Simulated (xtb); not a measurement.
# CH7AlOSSi (SMILES [AlH2][CH](S)O[SiH3]) at GFN1-xTB

Aim: the energy change on altering one bond length of CH7AlOSSi at GFN1-xTB, from 2 runs. 

The calculation is run with xtb 6.7.1.

21 further runs of the same task are left out: 21 set aside as unsound or not needed.

**1. The molecule**

The species is CH7AlOSSi (12 atoms), meant as a singlet with charge 0. As SMILES, `[AlH2][CH](S)O[SiH3]`. The shape is that of a PBE0-D4/def2-TZVP optimisation. This is one conformer, not always the lowest.

Bond lengths: Al1–C2 1.967 Å, C2–S3 1.914 Å, C2–O4 1.378 Å, O4–Si5 1.660 Å, Al1–H6 1.584 Å, Al1–H7 1.584 Å, C2–H8 1.098 Å, S3–H9 1.347 Å, Si5–H10 1.480 Å, Si5–H11 1.485 Å, Si5–H12 1.488 Å. Some angles: Al1–C2–S3 80.2°, Al1–C2–O4 126.9°, S3–C2–O4 113.8°, C2–O4–Si5 123.6°, Al1–C2–H8 114.5°, S3–C2–H8 100.2°, O4–C2–H8 112.7°, C2–Al1–H6 117.6°, C2–Al1–H7 116.8°, C2–S3–H9 95.1°.

**2. Energy and gradient at GFN1-xTB**

The input, input.xyz:

```xyz
12

Al    -1.39570000     1.51780000     1.16940000
C     -0.42590000     0.44490000    -0.16450000
S     -1.35310000    -0.94910000     0.76320000
O      0.93680000     0.25320000    -0.23890000
Si     1.65040000    -0.92380000    -1.16690000
H     -0.70930000     1.72800000     2.58180000
H     -2.75620000     2.17880000     0.70040000
H     -0.91620000     0.38500000    -1.14560000
H     -0.54830000    -0.93000000     1.84280000
H      3.05850000    -0.50370000    -1.34130000
H      1.58990000    -2.24520000    -0.49190000
H      0.94610000    -1.01100000    -2.47450000
```

Launch:

```console
$ xtb input.xyz --chrg 0 --gfn 1 --grad -P 1 | tee xtb.out
```

Standard output:

```text
* xtb version 6.7.1
[...]
          :  # basis functions                  52          :
[...]
          :  # electrons                        30          :
[...]
          :  Hamiltonian                  GFN1-xTB          :
[...]
          :  net charge                          0          :
          :  unpaired electrons                  0          :
[...]
   *** convergence criteria satisfied after 10 iterations ***
[...]
         ::                     SUMMARY                     ::
         :::::::::::::::::::::::::::::::::::::::::::::::::::::
         :: total energy             -17.487550689166 Eh    ::
         :: gradient norm              0.069735558816 Eh/a0 ::
         :: HOMO-LUMO gap              4.792836595224 eV    ::
         ::.................................................::
         :: SCC energy               -17.572937833034 Eh    ::
         :: -> electrostatic           0.036451726146 Eh    ::
         :: repulsion energy           0.090212169630 Eh    ::
         :: dispersion energy         -0.004825025762 Eh    ::
         :: halogen bond corr.         0.000000000000 Eh    ::
         :: add. restraining           0.000000000000 Eh    ::
         :: total charge              -0.000000000000 e     ::
         :::::::::::::::::::::::::::::::::::::::::::::::::::::
[...]
        15        2.0000           -0.3903149             -10.6210 (HOMO)
        16                         -0.2141814              -5.8282 (LUMO)
[...]
     #   Z sym  total        # sym  WBO       # sym  WBO       # sym  WBO
 ---------------------------------------------------------------------------
     1  13 Al   3.125 --     7 H    0.854     6 H    0.852     2 C    0.774
                             3 S    0.494
     2   6 C    3.675 --     8 H    0.948     4 O    0.932     3 S    0.861
                             1 Al   0.774
     3  16 S    2.372 --     9 H    0.926     2 C    0.861     1 Al   0.494
     4   8 O    2.381 --     5 Si   1.318     2 C    0.932
     5  14 Si   4.244 --     4 O    1.318    10 H    0.936    11 H    0.935
                            12 H    0.934
     6   1 H    0.981 --     1 Al   0.852
     7   1 H    0.978 --     1 Al   0.854
     8   1 H    1.009 --     2 C    0.948
     9   1 H    0.983 --     3 S    0.926
    10   1 H    0.987 --     5 Si   0.936
[...]
          | TOTAL ENERGY              -17.487550689166 Eh   |
          | GRADIENT NORM               0.069735558816 Eh/α |
          | HOMO-LUMO GAP               4.792836595224 eV   |
           -------------------------------------------------
[...]
```

Standard error:

```text
normal termination of xtb
```

It took 0.054 s on 1 thread of Intel Xeon Platinum 8259CL at 2.50GHz (Skylake/Cascade Lake), shared host.

**3. The distorted shape at the same level**

The input, struc.xyz:

```xyz
12
CH7AlOSSi
Al    -1.15056700     1.54774800     1.65991500
C     -0.18076700     0.47484800     0.32601500
S     -1.10796700    -0.91915200     1.25371500
O      1.18193300     0.28314800     0.25161500
Si     1.89553300    -0.89385200    -0.67638500
H     -0.46416700     1.75794800     3.07231500
H     -2.51106700     2.20874800     1.19091500
H     -0.91620000     0.38500000    -1.14560000
H     -0.30316700    -0.90005200     2.33331500
H      3.30363300    -0.47375200    -0.85078500
H      1.83503300    -2.21525200    -0.00138500
H      1.19123300    -0.98105200    -1.98398500
```

Launch:

```console
$ xtb --gfn 1 --grad -P 1 -- struc.xyz > out.txt 2> xtb.err
```

Standard output:

```text
* xtb version 6.7.1
[...]
          :  # basis functions                  52          :
[...]
          :  # electrons                        30          :
[...]
          :  Hamiltonian                  GFN1-xTB          :
[...]
          :  net charge                          0          :
          :  unpaired electrons                  0          :
[...]
   *** convergence criteria satisfied after 11 iterations ***
[...]
         ::                     SUMMARY                     ::
         :::::::::::::::::::::::::::::::::::::::::::::::::::::
         :: total energy             -17.426914421617 Eh    ::
         :: gradient norm              0.102330316985 Eh/a0 ::
         :: HOMO-LUMO gap              4.193115872048 eV    ::
         ::.................................................::
         :: SCC energy               -17.496490632535 Eh    ::
         :: -> electrostatic           0.034706950207 Eh    ::
         :: repulsion energy           0.074843080981 Eh    ::
         :: dispersion energy         -0.005266870063 Eh    ::
         :: halogen bond corr.         0.000000000000 Eh    ::
         :: add. restraining           0.000000000000 Eh    ::
         :: total charge               0.000000000000 e     ::
         :::::::::::::::::::::::::::::::::::::::::::::::::::::
[...]
        15        2.0000           -0.3956855             -10.7672 (HOMO)
        16                         -0.2415913              -6.5740 (LUMO)
[...]
     #   Z sym  total        # sym  WBO       # sym  WBO       # sym  WBO
 ---------------------------------------------------------------------------
     1  13 Al   3.197 --     7 H    0.857     6 H    0.856     2 C    0.810
                             3 S    0.483
     2   6 C    3.622 --     4 O    0.969     3 S    0.874     1 Al   0.810
                             8 H    0.808
     3  16 S    2.381 --     9 H    0.927     2 C    0.874     1 Al   0.483
     4   8 O    2.405 --     5 Si   1.277     2 C    0.969
     5  14 Si   4.226 --     4 O    1.277    10 H    0.936    11 H    0.935
                            12 H    0.933
     6   1 H    0.982 --     1 Al   0.856
     7   1 H    0.980 --     1 Al   0.857
     8   1 H    0.995 --     2 C    0.808
     9   1 H    0.983 --     3 S    0.927
    10   1 H    0.987 --     5 Si   0.936
[...]
          | TOTAL ENERGY              -17.426914421617 Eh   |
          | GRADIENT NORM               0.102330316985 Eh/α |
          | HOMO-LUMO GAP               4.193115872048 eV   |
           -------------------------------------------------
[...]
```

Standard error:

```text
normal termination of xtb
```

Run time: 0.054 s. Hardware: 1 thread of Intel Xeon Platinum 8259CL at 2.50GHz (Skylake/Cascade Lake), shared host.

**4. Summary of results**

At GFN1-xTB:

```
                                                         quantity          value
                                        first shape: total energy   -17.48755 Eh
                                       first shape: dipole moment         1.05 D
                                         first shape: HOMO energy      -10.62 eV
                                         first shape: LUMO energy       -5.83 eV
                                       first shape: HOMO–LUMO gap        4.79 eV
                                   first shape: dispersion energy  -12.67 kJ/mol
                            first shape: largest force on an atom     2.330 eV/Å
                                    distorted shape: total energy   -17.42691 Eh
                                   distorted shape: dipole moment         1.45 D
                                     distorted shape: HOMO energy      -10.77 eV
                                     distorted shape: LUMO energy       -6.57 eV
                                   distorted shape: HOMO–LUMO gap        4.19 eV
                               distorted shape: dispersion energy  -13.83 kJ/mol
                        distorted shape: largest force on an atom     3.617 eV/Å
energy change with the C2–H8 bond stretched from 1.098 to 1.648 Å       1.650 eV
```

With the C2–H8 bond stretched from 1.098 to 1.648 Å the energy rises by 1.65 eV (159 kJ/mol). The first shape isn't relaxed at this level, so the change isn't measured from a minimum. The largest force (first shape) is 2.33 eV/Å: the shape isn't a stationary point for this species at this level.
